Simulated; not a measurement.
**Li3Mg: a listed cell, distorted in several ways**

Aim: see how energy, forces, stress and gap of Li3Mg answer to moves of single atoms, further strains and shifts, swapped elements, distortions that keep the symmetry. Nothing is relaxed unless a step says so.

Program: an electronic-structure code. Level of theory: DFT PBEsol, scalar-relativistic, plane waves, PAW. These are calculated values, not measurements.

## Step 1: The starting structure

The structure is cubic, space group Pm-3m (No. 221). Conventional cell: a = 4.303 Å, b = 4.303 Å, c = 4.303 Å, α = 90.00°, β = 90.00°, γ = 90.00°. Li (site symmetry 4/mmm) is surrounded by 8 Li at 3.04 Å and 4 Mg at 3.04 Å. Around Mg (site symmetry m-3m) lie 12 Li at 3.04 Å.

Structure file:

```xyz
4
Lattice="4.3034 0.0000 0.0000 0.0000 4.3034 0.0000 0.0000 0.0000 4.3034" Properties=species:S:1:pos:R:3 pbc="T T T"
Li    2.1517    2.1517    0.0000
Li    2.1517    0.0000    2.1517
Li    0.0000    2.1517    2.1517
Mg    0.0000    0.0000    0.0000
```

The structure comes from the Materials Project (structure only).

## Step 2: Substitution of an element, cell strained: Li → Cs, first probe

The change: Cs takes all sites of Li, and lengths are scaled by 1.398 as a first guess of the size; strain xx, yy, zz, yz, xz, xy = +0.5, +0.5, +0.5, +0.0, +0.0, +0.0 %.

Contents of input.yaml:

```yaml
crystal:
  lattice:
    - [6.0429519683, 0.0, 0.0]
    - [0.0, 6.0429519683, 0.0]
    - [0.0, 0.0, 6.0429519683]
  atoms:
    - { symbol: Cs, position: [0.5, 0.5, 0.0] }
    - { symbol: Cs, position: [0.5, 0.0, 0.5] }
    - { symbol: Cs, position: [0.0, 0.5, 0.5] }
    - { symbol: Mg, position: [0.0, 0.0, 0.0] }
basis:
  ecutwfc: 420
kpoints:
  mp_grid: { grid: [4, 4, 4] }
hamiltonian:
  xc: pbesol
scf:
  occupations: { method: gaussian, width: 0.1 }
output:
  forces: true
  stress: true
  eigenvalues: true
```

The run is started by

```
dft run input.yaml --threads 1 --pin off --max-ram 1331MiB --backend cpu --events-out ev --progress --plain --runs-dir out
```

## Step 3: Substitution of an element, cell strained: Li → Cs

Changes to input.yaml since step 2:

```diff
@@ -13,3 +13,3 @@
 kpoints:
-  mp_grid: { grid: [4, 4, 4] }
+  mp_grid: { grid: [8, 8, 8] }
 hamiltonian:
```

## Step 4: One atom moved

Contents of input.yaml:

```yaml
crystal:
  lattice:
    - [4.3034419567, 0.0, 0.0]
    - [0.0, 4.3034419567, 0.0]
    - [0.0, 0.0, 4.3034419567]
  atoms:
    - { symbol: Li, position: [0.5, 0.5, 0.0] }
    - { symbol: Li, position: [0.5, 0.0, 0.5] }
    - { symbol: Li, position: [0.0, 0.5, 0.5] }
    - { symbol: Mg, position: [0.0076613093, -0.0332710424, 0.0070246097] }
basis:
  ecutwfc: 420
kpoints:
  mp_grid: { grid: [8, 8, 8] }
hamiltonian:
  xc: pbesol
scf:
  occupations: { method: gaussian, width: 0.1 }
output:
  forces: true
  stress: true
  eigenvalues: true
```

## Step 5: A change within the space group

Contents of input.yaml:

```yaml
crystal:
  lattice:
    - [4.1931447393, 0.0, 0.0]
    - [0.0, 4.1931447393, 0.0]
    - [0.0, 0.0, 4.1931447393]
  atoms:
    - { symbol: Li, position: [0.5, 0.5, 0.0] }
    - { symbol: Li, position: [0.5, 0.0, 0.5] }
    - { symbol: Li, position: [0.0, 0.5, 0.5] }
    - { symbol: Mg, position: [0.0, 0.0, 0.0] }
basis:
  ecutwfc: 420
kpoints:
  mp_grid: { grid: [10, 10, 10] }
hamiltonian:
  xc: pbesol
scf:
  occupations: { method: gaussian, width: 0.1 }
output:
  forces: true
  stress: true
  eigenvalues: true
```

## Step 6: A distortion of lower symmetry

Contents of input.yaml:

```yaml
crystal:
  lattice:
    - [4.1943497031, -0.2582065174, 0.2582065174]
    - [-0.2582065174, 4.1943497031, -0.2582065174]
    - [0.2582065174, -0.2582065174, 4.1943497031]
  atoms:
    - { symbol: Li, position: [0.4955352084, 0.5086654579, 0.0003217909] }
    - { symbol: Li, position: [0.4913345421, -0.0003217909, 0.4955352084] }
    - { symbol: Li, position: [0.0003217909, 0.5044647916, 0.4913345421] }
    - { symbol: Mg, position: [0.0128084586, -0.0128084586, 0.0128084586] }
basis:
  ecutwfc: 420
kpoints:
  mp_grid: { grid: [9, 9, 9] }
hamiltonian:
  xc: pbesol
scf:
  occupations: { method: gaussian, width: 0.1 }
output:
  forces: true
  stress: true
  eigenvalues: true
```

## Step 7: A change within the space group

Contents of input.yaml:

```yaml
crystal:
  lattice:
    - [4.426047018, 0.0, 0.0]
    - [0.0, 4.426047018, 0.0]
    - [0.0, 0.0, 4.426047018]
  atoms:
    - { symbol: Li, position: [0.5, 0.5, 0.0] }
    - { symbol: Li, position: [0.5, 0.0, 0.5] }
    - { symbol: Li, position: [0.0, 0.5, 0.5] }
    - { symbol: Mg, position: [0.0, 0.0, 0.0] }
basis:
  ecutwfc: 420
kpoints:
  mp_grid: { grid: [10, 10, 10] }
hamiltonian:
  xc: pbesol
scf:
  occupations: { method: gaussian, width: 0.1 }
output:
  forces: true
  stress: true
  eigenvalues: true
  populations: true
```

**Question.** What will these runs give? Wanted: for each run, case; energy; pressure; largest force.

**Answer**, as computed:

```
step                                                case  energy (meV/atom)  pressure (GPa)  largest force (eV/Å)  gap on the mesh (eV)
   3  substitution of an element, cell strained: Li → Cs                n/a             1.3                  0.00                  0.00
   4                                      one atom moved               +0.0             0.2                  0.36                  0.00
   5                     a change within the space group              +3.4*             1.8                  0.00                  0.00
   6                      a distortion of lower symmetry             +81.1*             2.8                  0.20                  0.00
   7                     a change within the space group              +2.4*            -1.3                  0.00                  0.00
```

Energies are counted from step 4, with the smearing taken to zero; a star marks another k mesh, which can shift energies by itself, so starred rows don't rank against the others. Other atoms or functionals have another zero of energy (n/a). A gap of 0.00 means none on the mesh at this level.

Among the distorted cells of the listed formula and level the largest force, 0.36 eV/Å, acts on Mg4 in step 4. The pressure is 2.8 GPa in the smallest cell and -1.3 GPa in the largest; between them shape and moved atoms count too. The distorted cells of the listed formula and level show no gap on the mesh.

Time and hardware: 6 timed runs behind this (PBEsol single point; inputs of 4 atoms) took 8.7 to 46 s of wall time each (median 17 s), on one thread (processor not recorded). The program was a development build.
